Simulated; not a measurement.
# CaC: one candidate of a structure search

Aim: relax a trial structure of CaC and see where it ends.

Program: an electronic-structure code. Level of theory: DFT PBE, scalar-relativistic, plane waves, PAW. These are calculated values, not measurements.

## 1. Starting point

Symmetry: P6_3/mmc, No. 194, hexagonal system. The conventional cell has a = 4.212 Å, b = 4.212 Å, c = 5.789 Å, α = 90.00°, β = 90.00°, γ = 120.00°. Ca (site symmetry -6m2) is surrounded by 3 C at 2.43 Å. Around C (site symmetry -6m2) lie 3 Ca at 2.43 Å.

Structure file:

```cif
data_structure
_symmetry_space_group_name_H-M 'P 1'
_symmetry_Int_Tables_number 1
_cell_length_a 4.2123
_cell_length_b 4.2123
_cell_length_c 5.7893
_cell_angle_alpha 90.000
_cell_angle_beta 90.000
_cell_angle_gamma 120.000
_cell_volume 88.96
loop_
_atom_site_label
_atom_site_type_symbol
_atom_site_fract_x
_atom_site_fract_y
_atom_site_fract_z
_atom_site_occupancy
Ca1 Ca 0.33333 0.66667 0.25000 1
Ca2 Ca 0.66667 0.33333 0.75000 1
C1 C 0.00000 0.00000 0.25000 1
C2 C 0.00000 0.00000 0.75000 1
```

The cell is invented: random cell by space group and Wyckoff sites (P6_3/mmc, No. 194). Lengths come from tabulated atomic sizes and are only a guess.

## 2. A first look at the guess

Contents of input.yaml:

```yaml
crystal:
  lattice:
    - [4.21231182, 0.0, 0.0]
    - [-2.10615591, 3.64796904, 0.0]
    - [0.0, 0.0, 5.78927104]
  atoms:
    - { symbol: Ca, position: [0.33333333, 0.66666667, 0.25] }
    - { symbol: Ca, position: [0.66666667, 0.33333333, 0.75] }
    - { symbol: C, position: [0.0, 0.0, 0.25] }
    - { symbol: C, position: [0.0, 0.0, 0.75] }
basis:
  ecutwfc: 420
kpoints:
  mp_grid: { grid: [6, 6, 4] }
hamiltonian:
  xc: pbe
scf:
  occupations: { method: gaussian, width: 0.1 }
  lower_state_search: "off"
output:
  forces: true
  stress: true
  eigenvalues: true
```

Started as:

```console
$ dft run input.yaml --threads 1 --pin off --max-ram 2048MiB --backend cpu --events-out ev --progress --plain --runs-dir out
```

The program printed, shortened:

```text
[...]
SCF converged after 7 iterations
Free energy (F): -4129.445288 eV
[...]
E sigma→0 (E₀):  -4129.431467 eV
Entropy (-TS):   -0.027642 eV (-6.910 meV/atom)
Fermi energy:    4.882110 eV
[...]
--- Forces (eV/Å), atoms counted from 1 ---
  atom   1  Ca    -0.00000000    -0.00000000     0.00000000
  atom   2  Ca     0.00000000     0.00000000    -0.00000000
  atom   3  C     -0.00000000     0.00000000    -0.00000000
  atom   4  C      0.00000000    -0.00000000     0.00000000
[...]
--- Stress (GPa, compression-positive) ---
        1.432505      -0.000000       0.000000
        0.000000       1.432505      -0.000000
        0.000000      -0.000000     -11.525584
  P = ⅓ Tr σ = -2.8869 GPa (-28.869 kbar)
--- Band table (eV; the first three rows and the last of 21) ---
  k-point 0: bands = ["-34.8575", "-34.8350", "-16.1534", "-15.9798", "-15.8265", "-15.8265", "-15.7879", "-15.7879", "-4.2700", "-2.7533", "2.9780", "3.9811", "3.9811", "4.8749", "4.8749", "6.5202", "7.8823", "9.0022"]
[...]
```

Wall time 1 s (1 thread of Intel Xeon 6975P-C (Granite Rapids), shared host); peak memory 0.36 GiB.

The probe gives pressure -2.9 GPa, largest force 0.00 eV/Å, gap on this mesh none (metal). A cheap, loose relaxation comes first.

## 3. Spin check on a coarse mesh

input.yaml: that of step 2 with these lines changed.

```diff
@@ -8,4 +8,4 @@
     - { symbol: Ca, position: [0.66666667, 0.33333333, 0.75] }
-    - { symbol: C, position: [0.0, 0.0, 0.25] }
-    - { symbol: C, position: [0.0, 0.0, 0.75] }
+    - { symbol: C, position: [0.0, 0.0, 0.25], spin: 1.0 }
+    - { symbol: C, position: [0.0, 0.0, 0.75], spin: 1.0 }
 basis:
@@ -23 +23,4 @@
   eigenvalues: true
+  populations: true
+magnetization:
+  spin_polarized: true
```

Started as:

```console
$ dft run input.yaml --threads 1 --pin off --max-ram 2048MiB --backend cpu --events-out ev --progress --plain --runs-dir out
```

The program printed, shortened:

```text
[...]
SCF converged after 14 iterations
Magnetization: 2.4481 μB (15.2241 up, 12.7759 down)
Absolute magnetization: 2.5085 μB (∫|ρ↑−ρ↓|, with the PAW one-centre terms)
Spin contamination: 0.0356 ħ² per cell (⟨S²⟩ above its minimum at these occupations)
[...]
  k-point 0 ↑: bands = ["-34.9850", "-34.9627", "-16.2383", "-16.0661", "-15.9721", "-15.9721", "-15.9342", "-15.9342", "-4.7412", "-3.3104", "2.7830", "3.4699", "3.4699", "4.3228", "4.3228", "6.4446", "7.5504", "8.9344", "9.2705"]
[...]
--- Löwdin populations: 4 sites ---
  site symbol       q [e]    m [muB]
     0     Ca      8.4521    -0.0324
     1     Ca      8.4521    -0.0324
     2      C      5.2136     1.2183
     3      C      5.2136     1.2183
  spilling = 0.023882 (of n_electrons = 28.000000)
```

Run time: 3.2 s. Hardware: 1 thread of Intel Xeon 6975P-C (Granite Rapids), shared host; peak memory 0.38 GiB.

Per atom:

| atom | moment in the atom's sphere (μB) | Löwdin electrons |
| --- | --- | --- |
| Ca1 | 0.07 | 8.45 |
| Ca2 | 0.07 | 8.45 |
| C3 | 0.85 | 5.21 |
| C4 | 0.85 | 5.21 |

The Löwdin counts miss 0.67 of the 28 electrons, which the atomic orbitals do not span, so they are no charges.

The same cell is solved with trial moments on C. The largest site moment that stays is 0.85 μB and the cell's total 2.45 μB. The workflow keeps spin only above 0.25 μB on a site, so spin is kept from here on.

## 4. Rough relaxation on the coarse mesh

input.yaml: that of step 3 with these lines changed.

```diff
@@ -26 +26,6 @@
   spin_polarized: true
+relax:
+  adjacent_minimum: "off"
+  f_tol: 0.04
+  max_steps: 70
+  cell: { stress_tol: 0.4 }
```

Started as:

```console
$ dft run input.yaml --threads 1 --pin off --max-ram 2048MiB --backend cpu --events-out ev --progress --plain --runs-dir out
```

The program printed:

```text
Warning: RAYON_NUM_THREADS=1 ignored (pool sized by the plan → 1); use --threads N
Engine: dft, x86_64-unknown-linux-gnu
Pseudopotentials: kind: paw
Pseudopotential: Ca, paw, valence charge 10, recommended cutoff 420 eV (normal), Ca.paw
Pseudopotential: C, paw, valence charge 4, recommended cutoff 420 eV (normal), C.paw
Functional definition: PBE
  parameter kappa = 0.804
  parameter beta = 0.06672455060314922
  exchange = pbe_x(kappa = kappa, mu = beta*pi^2/3)
  correlation = pbe_c(beta = beta)
Crystal: 4 atoms, lattice volume = 88.960 Å³
Basis set: ecut = 420 eV, 1693 PW (Γ), exchange–correlation on 60×60×80 points (8 copies of the dense FFT grid, shifted against one another)
Bands: 19, of which v1, the nominal top of the filled ones, is band 14 counted from 1 (13 counted from 0)
Symmetry: 24 space group operations
Space group: P63/mmc (ITA 194), of the structure as read, at distance tolerance 4.5e-5 Å
Magnetic group: BNS 194.263 (UNI 1493), of the structure as read, at distance tolerance 4.5e-5 Å
k-points: 21 of 144
Non-local potential: Ca, projectors of the file, l = 0: 3, l = 1: 2, l = 2: 2
Non-local potential: C, projectors of the file, l = 0: 2, l = 1: 2, l = 2: 1
PAW form: soft (Blöchl's): semilocal exchange-correlation on the pseudo side does not see the compensation charge
PAW one-centre angular grid: Ca, 110 points (default); XC on 64 Gauss nodes
PAW one-centre angular grid: C, 110 points (default); XC on 64 Gauss nodes
Initial density: superposition of atomic densities (chi_scale 0.1, normalization cell, long waves kept (reshape's long-wave potential 0.00 eV rms))
Starting moments: Σ|m| = 2 μB on 2 of 4 sites
Initial wavefunctions: pseudopotential atomic-orbital guess
Functional: x = pbe(κ = 0.804, μ = 0.2195149727645171), c = pbe(β = 0.06672455060314922)
SCF iter   1: F=—  HF=-4129.970848 eV  |F-HF|=—  |Δ(HF+E_count)|=         —  Δρ=2.67e-2 (↑2.67e-2 ↓1.63e-2)  dr2=1.80e0  dr2_m=4.73e-2  M=1.875 μB ∫|m|=1.902 μB  β_m=0.30  ethr=3.10e-3  ⟨swp⟩=7.6  Hψ=4649  notcnv=0
preconditioner: auto → Kerker (q_TF=auto, 2.250 Å⁻¹)  [metal: Δε(μ)=0.001 eV  Ē_g=5.742 eV  σ=0.100 eV  W_gap=0.01  n_scr=22 (ndim 8)  ℏωp=13.6 eV  f_vac=0.000  D(μ)=6.91/eV (n_scr^D=96)]
spin=Collinear: Kerker preconditioning applied to the charge; magnetization (m = ρ↑ − ρ↓) channel mixes plain (no charge-response kernel on spin).
SCF iter   2: F=—  HF=-4129.724765 eV  |F-HF|=—  |Δ(HF+E_count)|=   2.46e-1  Δρ=1.92e-2 (↑1.92e-2 ↓1.18e-2)  dr2=1.04e0  dr2_m=2.19e-2  M=1.952 μB ∫|m|=1.976 μB  β_m=0.30  ethr=3.10e-3  ⟨swp⟩=2.0  Hψ=1295  notcnv=0  defer=20
SCF iter   3: F=—  HF=-4129.445648 eV  |F-HF|=—  |Δ(HF+E_count)|=   2.79e-1  Δρ=6.07e-3 (↑5.34e-3 ↓6.07e-3)  dr2=7.82e-2  dr2_m=5.36e-3  M=2.096 μB ∫|m|=2.116 μB  β_m=1.00  ethr=3.10e-3  ⟨swp⟩=2.8  Hψ=1526  notcnv=0  defer=20
SCF iter   4: F=—  HF=-4129.457345 eV  |F-HF|=—  |Δ(HF+E_count)|=   1.17e-2  Δρ=3.10e-3 (↑2.69e-3 ↓3.10e-3)  dr2=1.89e-2  dr2_m=1.55e-3  M=2.187 μB ∫|m|=2.216 μB  β_m=1.00  ethr=2.79e-4  ⟨swp⟩=2.6  Hψ=1341  notcnv=0  defer=20
SCF iter   5: F=—  HF=-4129.468550 eV  |F-HF|=—  |Δ(HF+E_count)|=   1.12e-2  Δρ=1.68e-3 (↑1.30e-3 ↓1.68e-3)  dr2=2.19e-3  dr2_m=1.11e-3  M=2.263 μB ∫|m|=2.299 μB  β_m=1.00  ethr=6.76e-5  ⟨swp⟩=3.0  Hψ=1462  notcnv=0  defer=20
SCF iter   6: F=—  HF=-4129.472732 eV  |F-HF|=—  |Δ(HF+E_count)|=   4.18e-3  Δρ=1.34e-3 (↑1.34e-3 ↓1.09e-3)  dr2=7.05e-4  dr2_m=9.75e-4  M=2.330 μB ∫|m|=2.370 μB  β_m=1.00  ethr=7.83e-6  ⟨swp⟩=2.1  Hψ=1081  notcnv=0  defer=20
SCF iter   7: F=—  HF=-4129.475038 eV  |F-HF|=—  |Δ(HF+E_count)|=   2.31e-3  Δρ=9.97e-4 (↑9.97e-4 ↓7.50e-4)  dr2=2.48e-4  dr2_m=6.00e-4  M=2.380 μB ∫|m|=2.424 μB  β_m=1.00  ethr=2.52e-6  ⟨swp⟩=2.0  Hψ=1310  notcnv=0  defer=20
SCF iter   8: F=—  HF=-4129.476474 eV  |F-HF|=—  |Δ(HF+E_count)|=   1.44e-3  Δρ=5.56e-4 (↑5.50e-4 ↓5.56e-4)  dr2=1.47e-5  dr2_m=2.45e-4  M=2.410 μB ∫|m|=2.458 μB  β_m=1.00  ethr=8.86e-7  ⟨swp⟩=2.1  Hψ=1045  notcnv=0  defer=20
SCF iter   9: F=—  HF=-4129.477344 eV  |F-HF|=—  |Δ(HF+E_count)|=   8.70e-4  Δρ=3.77e-4 (↑3.77e-4 ↓3.26e-4)  dr2=7.02e-6  dr2_m=9.90e-5  M=2.427 μB ∫|m|=2.479 μB  β_m=0.30  ethr=5.26e-8  ⟨swp⟩=2.7  Hψ=1346  notcnv=0  defer=20
Mixer restart at iter 9: flushing history
spin-set hold released at iteration 9 (site moments contracting): the magnetisation degrees of freedom join the quasi-Newton model from the next iteration; the mixer history was flushed
SCF iter  10: F=—  HF=-4129.477839 eV  |F-HF|=—  |Δ(HF+E_count)|=   4.95e-4  Δρ=3.45e-4 (↑3.45e-4 ↓2.93e-4)  dr2=6.02e-6  dr2_m=8.19e-5  M=2.431 μB ∫|m|=2.483 μB  β_m=0.65  ethr=2.51e-8  ⟨swp⟩=2.0  Hψ=1062  notcnv=0  defer=20
SCF iter  11: F=—  HF=-4129.478457 eV  |F-HF|=—  |Δ(HF+E_count)|=   6.17e-4  Δρ=1.33e-4 (↑1.30e-4 ↓1.33e-4)  dr2=8.04e-7  dr2_m=1.40e-5  M=2.443 μB ∫|m|=2.500 μB  β_m=0.82  ethr=2.15e-8  ⟨swp⟩=3.0  Hψ=1487  notcnv=0  defer=20
SCF iter  12: F=—  HF=-4129.478391 eV  |F-HF|=—  |Δ(HF+E_count)|=   6.57e-5  Δρ=5.21e-5 (↑5.21e-5 ↓3.59e-5)  dr2=7.79e-7  dr2_m=1.47e-6  M=2.447 μB ∫|m|=2.506 μB  β_m=0.91  ethr=2.87e-9  ⟨swp⟩=3.0  Hψ=1556  notcnv=0  defer=20
SCF iter  13: F=—  HF=-4129.478394 eV  |F-HF|=—  |Δ(HF+E_count)|=   3.24e-6  Δρ=6.01e-6 (↑5.26e-6 ↓6.01e-6)  dr2=2.19e-7  dr2_m=3.27e-9  M=2.448 μB ∫|m|=2.508 μB  β_m=0.94  ethr=2.78e-9  ⟨swp⟩=2.7  Hψ=1343  notcnv=0  defer=20
SCF iter  14: F=-4129.478394 eV  HF=-4129.478394 eV  |F-HF|=9.16e-9  |Δ(HF+E_count)|=   1.62e-8  Δρ=2.62e-6 (↑2.32e-6 ↓2.62e-6)  dr2=4.00e-8  dr2_m=4.21e-10  M=2.448 μB ∫|m|=2.508 μB  ethr=3.57e-10  ⟨swp⟩=6.5  Hψ=3406  notcnv=0
SCF 1 converged in 14 iterations: F = -4129.478394 eV  dr2 = 4.00e-8
relax step   1: F+E_penalty+E_count = -4129.47839411 eV  Δ(F+E_penalty+E_count) = +0.000e0 eV  max|allowed force component| = 1.735e-16 eV/Å  Δτ_max = 0.0000 Å  P = -2.173 GPa  Ω = 88.960 Å³  (14 SCF iters, dr2 threshold 1.00e-7 eV, accepted)
[... from here on, the SCF cycles and remarks between the steps are left out ...]
relax step   2: F+E_penalty+E_count = -4129.78532089 eV  Δ(F+E_penalty+E_count) = -3.069e-1 eV  max|allowed force component| = 1.827e-16 eV/Å  Δτ_max = 0.0000 Å  P = -2.863 GPa  Ω = 84.395 Å³  energy of the carried Pulay correction = +3.191e-3 eV  (23 SCF iters, dr2 threshold 4.00e-7 eV, accepted)
relax step   3: F+E_penalty+E_count = -4130.17723144 eV  Δ(F+E_penalty+E_count) = -3.919e-1 eV  max|allowed force component| = 1.619e-16 eV/Å  Δτ_max = 0.0000 Å  P = -3.821 GPa  Ω = 81.079 Å³  energy of the carried Pulay correction = +5.586e-3 eV  (8 SCF iters, dr2 threshold 4.00e-7 eV, accepted)
relax step   4: F+E_penalty+E_count = -4130.58221174 eV  Δ(F+E_penalty+E_count) = -4.050e-1 eV  max|allowed force component| = 1.524e-16 eV/Å  Δτ_max = 0.0000 Å  P = -4.265 GPa  Ω = 77.224 Å³  energy of the carried Pulay correction = +8.521e-3 eV  (8 SCF iters, dr2 threshold 4.00e-7 eV, accepted)
relax step   5: F+E_penalty+E_count = -4130.97850821 eV  Δ(F+E_penalty+E_count) = -3.963e-1 eV  max|allowed force component| = 8.789e-17 eV/Å  Δτ_max = 0.0000 Å  P = -4.226 GPa  Ω = 73.121 Å³  energy of the carried Pulay correction = +1.182e-2 eV  (8 SCF iters, dr2 threshold 4.00e-7 eV, accepted)
relax step   6: F+E_penalty+E_count = -4131.32207481 eV  Δ(F+E_penalty+E_count) = -3.436e-1 eV  max|allowed force component| = 1.527e-16 eV/Å  Δτ_max = 0.0000 Å  P = -3.303 GPa  Ω = 68.770 Å³  energy of the carried Pulay correction = +1.551e-2 eV  (8 SCF iters, dr2 threshold 4.00e-7 eV, accepted)
relax step   7: F+E_penalty+E_count = -4131.52767767 eV  Δ(F+E_penalty+E_count) = -2.056e-1 eV  max|allowed force component| = 4.395e-16 eV/Å  Δτ_max = 0.0000 Å  P = -3.067 GPa  Ω = 65.906 Å³  energy of the carried Pulay correction = +1.802e-2 eV  (8 SCF iters, dr2 threshold 4.00e-7 eV, accepted)
relax step   8: F+E_penalty+E_count = -4131.53029976 eV  Δ(F+E_penalty+E_count) = -2.622e-3 eV  max|allowed force component| = 5.991e-16 eV/Å  Δτ_max = 0.0000 Å  P = +3.802 GPa  Ω = 59.623 Å³  energy of the carried Pulay correction = +2.406e-2 eV  (8 SCF iters, dr2 threshold 4.00e-7 eV, rejected (line search))
relax step   9: F+E_penalty+E_count = -4131.56501751 eV  Δ(F+E_penalty+E_count) = -3.734e-2 eV  max|allowed force component| = 2.220e-16 eV/Å  Δτ_max = 0.0000 Å  P = -0.086 GPa  Ω = 62.799 Å³  energy of the carried Pulay correction = +2.095e-2 eV  (8 SCF iters, accepted)
relax step  10: F+E_penalty+E_count = -4131.56238778 eV  Δ(F+E_penalty+E_count) = +2.630e-3 eV  max|allowed force component| = 2.220e-16 eV/Å  Δτ_max = 0.0000 Å  P = -0.181 GPa  Ω = 62.799 Å³  stress off target by 2.50e-1 GPa  SCF on the basis re-selected at this cell (its energy is not comparable with the rows above)  (4 SCF iters)
basis re-selected at this cell: Δ(F+E_penalty+E_count) = +2.630e-3 eV, ΔP = -0.094 GPa vs the last step (what re-selecting the basis moved, of the pressure what is left beyond the Pulay correction that the steps carried, after the strain that the cell walked since its last selection, with what the two solves' SCF thresholds leave and, on support functions, any second-order correction that the steps lacked; it is no measure of the basis error at this ecutwfc). The dense FFT grid was sized anew with the basis: this SCF ran on 30×30×27 points, the steps before it on 30×30×40, so part of this shift can come from that change (see relax.cell in the input reference). This SCF's stress stands 2.50e-1 GPa from its target on what of the cell is left free (relax.cell.stress_tol is 4.00e-1 GPa) and its largest allowed force component is 2.22e-16 eV/Å (relax.f_tol is 4.00e-2 eV/Å): within both
SCF converged after 4 iterations
Magnetization: -0.0000 μB (14.0000 up, 14.0000 down)
Absolute magnetization: 0.0000 μB (∫|ρ↑−ρ↓|, with the PAW one-centre terms)
Spin contamination: 0.0000 ħ² per cell (⟨S²⟩ above its minimum at these occupations)
Per-site moments (μB) at R_I (Å): [(7.512728232720286e-9, 1.0164632918143803), (7.512728201319888e-9, 1.0164632918143803), (-1.0965752788126517e-7, 0.8210296435752277), (-1.0965752788103484e-7, 0.8210296435752277)]
Free energy (F): -4131.562388 eV
Harris-Foulkes:  -4131.562388 eV  (|F-HF|=1.24e-9)
Internal energy: -4131.557089 eV  (E = F + TS)
E sigma→0 (E₀):  -4131.559738 eV
Entropy (-TS):   -0.005299 eV (-1.325 meV/atom)
Fermi energy:    9.113472 eV
--- Per-component energies (eV) ---
  E_band       = -214.677917
  E_kinetic    = 724.228667
  E_local      = -1431.353281  (includes V_loc(G=0)·N_el)
  E_nonlocal   = 182.846730
  E_hartree    = 454.716372
  E_xc         = -369.884774
  E_vxc        = -460.606559  (∫ρ·V_xc dr)
  E_paw        = -1912.730640  (= ΣΔE_a)
  E_vpaw       = -139.225868  (= ΣTr[D̂ρ^β])
  E_aug_tail   = -0.000005  (compensation charges beyond the density's cutoff)
  E_ewald      = -1779.380160
  E_smearing   = -0.005299  (= −TS)
  E_closure    = -0.000000  (closes the sum)
  Σ components = -4131.562388   (vs F -4131.562388, Δ=0.00e0)
--- Forces (eV/Å), atoms counted from 1 ---
  atom   1  Ca     0.00000000     0.00000000     0.00000000
  atom   2  Ca    -0.00000000    -0.00000000    -0.00000000
  atom   3  C     -0.00000000    -0.00000000    -0.00000000
  atom   4  C     -0.00000000     0.00000000     0.00000000
  max |Σ_I F_I| component: 1.02e-16 eV/Å
--- Stress (GPa, compression-positive) ---
       -0.146015       0.000000       0.000000
       -0.000000      -0.146015       0.000000
        0.000000       0.000000      -0.249803
  P = ⅓ Tr σ = -0.1806 GPa (-1.806 kbar)
--- Band table (eV; the first three rows and the last of 42) ---
  k-point 0 ↑: bands = ["-31.2535", "-31.0625", "-12.5711", "-12.3838", "-12.3838", "-12.0500", "-12.0452", "-12.0452", "-2.7554", "3.8554", "4.9878", "6.1003", "6.1003", "9.6934", "10.0923", "10.0923", "11.2607", "12.5607", "12.5607"]
  k-point 1 ↑: bands = ["-31.2238", "-31.0886", "-12.5359", "-12.3314", "-12.3314", "-12.1708", "-12.0918", "-12.0918", "-2.2591", "1.3889", "6.4309", "6.4309", "8.0687", "8.9985", "8.9985", "10.5464", "12.0946", "12.6675", "12.6675"]
  k-point 2 ↑: bands = ["-31.1545", "-31.1545", "-12.3955", "-12.3955", "-12.2087", "-12.2087", "-12.2087", "-12.2087", "-0.8380", "-0.8380", "7.4354", "7.4354", "7.4354", "7.4354", "11.7254", "11.7254", "13.0568", "13.0568", "13.1790"]
  k-point 20 ↓: bands = ["-31.1492", "-31.1492", "-12.6424", "-12.6424", "-12.2931", "-12.2931", "-11.9852", "-11.9852", "-0.4720", "-0.4720", "7.1145", "7.1145", "7.9160", "7.9160", "11.8602", "11.8602", "12.0900", "12.0900", "13.3509"]
--- Relaxed structure (9 steps of the walk, 8 accepted, 1 SCFs on fresh bases) ---
  F+E_penalty+E_count = -4131.56238778 eV   max|allowed force component| = 2.220e-16 eV/Å   (the final SCF, on the basis selected at the relaxed cell)
  cell:  # Å, volume = 62.7989 Å³
    - [4.268038946548405, 1.471998674723615e-33, 2.331773423212564e-17]
    - [-2.1340194732742024, 3.696230152052293, -1.165886711606282e-17]
    - [3.2047172518422523e-17, -7.4929662530212594e-34, 3.980749787031407]
  atoms:
    - { symbol: Ca, position: [0.3333333333333333, 0.6666666666666666, 0.25] }
    - { symbol: Ca, position: [0.6666666666666666, 0.3333333333333333, 0.75] }
    - { symbol: C, position: [7.703719777548943e-34, 1.0426929603744639e-33, 0.25] }
    - { symbol: C, position: [-1.5407439555097887e-33, -1.033893863662443e-33, 0.75] }
--- Löwdin populations: 4 sites ---
  site symbol       q [e]    m [muB]
     0     Ca      8.3909     0.0000
     1     Ca      8.3909     0.0000
     2      C      5.1297    -0.0000
     3      C      5.1297    -0.0000
  spilling = 0.034242 (of n_electrons = 28.000000)
```

It took 26 s on 1 thread of Intel Xeon 6975P-C (Granite Rapids), shared host; peak memory 0.39 GiB.

Step by step:

```csv
step,energy from step 1 (eV/cell),largest force component (eV/Å),pressure (GPa),volume (Å³)
1,0.0000,0.0000,-2.17,88.96
2,-0.3069,0.0000,-2.86,84.40
3,-0.6988,0.0000,-3.82,81.08
4,-1.1038,0.0000,-4.26,77.22
5,-1.5001,0.0000,-4.23,73.12
6,-1.8437,0.0000,-3.30,68.77
7,-2.0493,0.0000,-3.07,65.91
8,-2.0519,0.0000,3.80,59.62
9,-2.0866,0.0000,-0.09,62.80
10,-2.0840,0.0000,-0.18,62.80
```

Step 1 is the start. Step 10 repeats the geometry before it on a plane-wave basis chosen anew for that cell, so its energy need not be comparable with the rows above. Step 8 was tried and not accepted. The walk judges its steps with a correction for the finite basis (Pulay term) that this column leaves out, so accepted steps can climb here and lower ones be refused.

|  | before | after | change |
| --- | --- | --- | --- |
| a (Å) | 4.212 | 4.268 | +1.3 % |
| b (Å) | 4.212 | 4.268 | +1.3 % |
| c (Å) | 5.789 | 3.981 | -31.2 % |
| volume (Å³/atom) | 22.24 | 15.70 | -29.4 % |
| shortest distance (Å) | 2.432 | 1.990 | -18.2 % |
| space group (0.01 Å) | P6_3/mmc | P6_3/mmc | same |

The run keeps the 24 symmetry operations of the start, so it could not have lowered the symmetry.

Site by site:

| atom | Löwdin electrons |
| --- | --- |
| Ca1 | 8.39 |
| Ca2 | 8.39 |
| C3 | 5.13 |
| C4 | 5.13 |

The Löwdin counts miss 0.96 of the 28 electrons, which the atomic orbitals do not span, so they are no charges.

(Part 1 of 3 ends here.)
